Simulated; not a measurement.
# C2H4BFS: geometry optimisation from a Python script

What geometry does C2H4BFS take? A script is to give a geometry optimisation; the system is C2H4BFS. SMILES: C=C(F)BS.

Computed with an electronic-structure code through its Python package. Level of theory: r2SCAN/6-31G*.

### Step 1. The structure

Bond lengths: C1–C2 1.358 Å, C2–F3 1.365 Å, C2–B4 1.565 Å, B4–S5 1.942 Å, C1–H6 1.126 Å, C1–H7 1.052 Å, B4–H8 1.175 Å, S5–H9 1.374 Å. Angles: C1–C2–F3 119.1°, C1–C2–B4 120.5°, F3–C2–B4 120.2°, C2–C1–H6 117.9°, C2–C1–H7 122.5°, H6–C1–H7 119.1°, C2–B4–S5 117.8°, C2–B4–H8 123.1°, S5–B4–H8 118.8°, B4–S5–H9 88.5°.

The script holds or builds the structure itself.

### Step 2. Script

File run_opt.py:

```python
"""Minimum-energy structure of C2H4BFS."""

import itertools
import logging
import sys

import dft as az
from ase import Atoms
from ase.data import atomic_numbers, covalent_radii
import numpy as np

logging.basicConfig(stream=sys.stdout, format="%(levelname)s %(message)s")
log = logging.getLogger("dft_job")
log.setLevel(logging.INFO)

atoms = Atoms(["C", "C", "F", "B", "S", "H", "H", "H", "H"], positions=[
    [0.7325, 0.1904, 1.5108],
    [-0.0818, -0.3153, 0.5487],
    [-0.6435, -1.5455, 0.7325],
    [-0.2959, 0.4556, -0.7961],
    [-1.444, -0.3579, -2.1344],
    [1.1249, 1.2362, 1.3717],
    [0.9014, -0.3028, 2.4247],
    [0.124, 1.5357, -0.9914],
    [-0.329, -0.9427, -2.6836],
])
c2h4bfs = az.Crystal.molecule_from_ase(atoms)

base = (
    c2h4bfs.calculation()
    .basis(gaussian="6-31G*")
    .functional("r2SCAN")
)
symbols = [site.symbol for site in c2h4bfs.cartesian_sites]
start = np.array([site.position_ang for site in c2h4bfs.cartesian_sites], dtype=float)
def progress(event):
    if event["event"] == "relax_step":
        row = event["data"]
        log.info(f"step {row['step']:3d}  E = {row['lagrangian_ev']:.6f} eV  largest force component {row['allowed_force_max_ev_ang']:.4f} eV/A")


data = base.relax(force_tolerance=0.01).session().plan().execute(on_event=progress).report
end = np.array(data["positions_ang"])

log.info(f"E = {data['free_energy_ev']:.6f} eV = {data['free_energy_ev'] / 27.211386246:.7f} Ha")
print("converged:", data["converged"], " doubts:", data["published_state_doubts"] or "none")

# pairs closer than 1.2 times the sum of covalent radii, before or after
radius = [covalent_radii[atomic_numbers[s]] for s in symbols]
span = lambda where, i, j: np.linalg.norm(where[i] - where[j])
bonded = [(i, j) for i, j in itertools.combinations(range(len(symbols)), 2) if min(span(start, i, j), span(end, i, j)) < 1.2 * (radius[i] + radius[j])]
log.info("pair        before    after (A)")
for i, j in bonded:
    print(f"{symbols[i]}{i}-{symbols[j]}{j}".ljust(10), f"{span(start, i, j):8.4f} {span(end, i, j):8.4f}")

charges = data["charge_distribution"]
dipole = np.array(charges["dipole_moment_e_ang"]) * 4.803205
log.info("dipole (D): {:.3f} {:.3f} {:.3f}, length {:.3f}".format(*dipole, np.linalg.norm(dipole)))
log.info("atom  Mulliken   Lowdin")
for symbol, m, l in zip(symbols, charges["mulliken_charges_e"], charges["lowdin_charges_e"]):
    log.info(f"{symbol:4s} {m:9.3f} {l:8.3f}")
```

### Step 3. What the engine is handed

The engine receives this input:

```yaml
crystal:
  periodic: [false, false, false]
  atoms:
    - { symbol: C, position_ang: [0.7325, 0.1904, 1.5108] }
    - { symbol: C, position_ang: [-0.0818, -0.3153, 0.5487] }
    - { symbol: F, position_ang: [-0.6435, -1.5455, 0.7325] }
    - { symbol: B, position_ang: [-0.2959, 0.4556, -0.7961] }
    - { symbol: S, position_ang: [-1.444, -0.3579, -2.1344] }
    - { symbol: H, position_ang: [1.1249, 1.2362, 1.3717] }
    - { symbol: H, position_ang: [0.9014, -0.3028, 2.4247] }
    - { symbol: H, position_ang: [0.124, 1.5357, -0.9914] }
    - { symbol: H, position_ang: [-0.329, -0.9427, -2.6836] }
basis:
  gaussian:
    orbitals: "6-31G*"
hamiltonian:
  xc: r2scan
relax:
  f_tol: 0.01
```

### Step 4. Running it

Launch:

```sh
python run_opt.py
```

Log:

```text
INFO step   1  E = -16362.397218 eV  largest force component 1.6139 eV/A
INFO step   2  E = -16362.503200 eV  largest force component 0.8190 eV/A
INFO step   3  E = -16362.558394 eV  largest force component 0.3945 eV/A
INFO step   4  E = -16362.564831 eV  largest force component 0.2605 eV/A
INFO step   5  E = -16362.571782 eV  largest force component 0.0932 eV/A
INFO step   6  E = -16362.600070 eV  largest force component 0.3253 eV/A
INFO step   7  E = -16362.732061 eV  largest force component 0.6499 eV/A
INFO step   8  E = -16362.939540 eV  largest force component 0.9862 eV/A
INFO step   9  E = -16363.172337 eV  largest force component 0.8422 eV/A
INFO step  10  E = -16363.339773 eV  largest force component 0.4472 eV/A
INFO step  11  E = -16363.408268 eV  largest force component 0.8620 eV/A
INFO step  12  E = -16363.417168 eV  largest force component 0.3825 eV/A
INFO step  13  E = -16363.431492 eV  largest force component 0.3589 eV/A
INFO step  14  E = -16363.438207 eV  largest force component 0.0816 eV/A
INFO step  15  E = -16363.438947 eV  largest force component 0.0387 eV/A
INFO step  16  E = -16363.439429 eV  largest force component 0.0329 eV/A
INFO step  17  E = -16363.439520 eV  largest force component 0.0224 eV/A
INFO step  18  E = -16363.439557 eV  largest force component 0.0032 eV/A
INFO E = -16363.439564 eV = -601.3453125 Ha
converged: True  doubts: none
INFO pair        before    after (A)
C0-C1        1.3581   1.3411
C0-H5        1.1256   1.0851
C0-H6        1.0521   1.0880
C1-F2        1.3648   1.3671
C1-B3        1.5648   1.5451
B3-S4        1.9419   1.7829
B3-H7        1.1752   1.1936
S4-H8        1.3736   1.3517
INFO dipole (D): 0.520 0.108 1.252, length 1.360
INFO atom  Mulliken   Lowdin
INFO C       -0.461   -0.224
INFO C        0.388   -0.052
INFO F       -0.314    0.019
INFO B       -0.069   -0.410
INFO S       -0.125    0.216
INFO H        0.202    0.156
INFO H        0.198    0.148
INFO H        0.039    0.054
INFO H        0.142    0.093
```

Wall time 36 s (1 thread of AMD EPYC 9B45 (Zen 5), shared host); peak memory 0.26 GiB.

### Step 5. Size and end state of the run

The report of the run holds:

```
             item         value
SCF cycles in all           165
         orbitals            87
total energy (eV)  -16363.43956
```

### Step 6. The relaxation, step by step

Relaxation path:

```csv
step,energy from step 1 (eV),largest force component (eV/Å)
1,0.0000,1.6139
2,-0.1060,0.8190
3,-0.1612,0.3945
4,-0.1676,0.2605
5,-0.1746,0.0932
6,-0.2029,0.3253
7,-0.3348,0.6499
8,-0.5423,0.9862
9,-0.7751,0.8422
10,-0.9426,0.4472
11,-1.0110,0.8620
12,-1.0199,0.3825
13,-1.0343,0.3589
14,-1.0410,0.0816
15,-1.0417,0.0387
16,-1.0422,0.0329
17,-1.0423,0.0224
18,-1.0423,0.0032
```

Step 1 is the start.

Before: Bond lengths: C1–C2 1.358 Å, C2–F3 1.365 Å, C2–B4 1.565 Å, B4–S5 1.942 Å, C1–H6 1.126 Å, C1–H7 1.052 Å, B4–H8 1.175 Å, S5–H9 1.374 Å. Angles: C1–C2–F3 119.1°, C1–C2–B4 120.5°, F3–C2–B4 120.2°, C2–C1–H6 117.9°, C2–C1–H7 122.5°, H6–C1–H7 119.1°, C2–B4–S5 117.8°, C2–B4–H8 123.1°, S5–B4–H8 118.8°, B4–S5–H9 88.5°.

After: Bond lengths: C1–C2 1.341 Å, C2–F3 1.367 Å, C2–B4 1.545 Å, B4–S5 1.783 Å, C1–H6 1.085 Å, C1–H7 1.088 Å, B4–H8 1.194 Å, S5–H9 1.352 Å. Angles: C1–C2–F3 117.8°, C1–C2–B4 125.1°, F3–C2–B4 117.0°, C2–C1–H6 119.3°, C2–C1–H7 121.9°, H6–C1–H7 118.7°, C2–B4–S5 122.3°, C2–B4–H8 120.3°, S5–B4–H8 117.4°, B4–S5–H9 97.1°.

### Step 7. Results

```
                    quantity           value
                total energy  -16363.4396 eV
               dipole moment          1.36 D
     moves of the relaxation              17
               energy gained        1.042 eV
last largest force component     0.0032 eV/Å
```

**Reading.** After 17 moves the largest shift is 1.154 Å, of atom 9 (H). Caveats:
- The end point is the stationary point reached from this start; no frequency run checks that it is a minimum, and the basis set is modest.
- The Löwdin charges here are taken after orthogonalising the functions within each atom; they differ from plain Löwdin charges, and their signs can be unphysical.
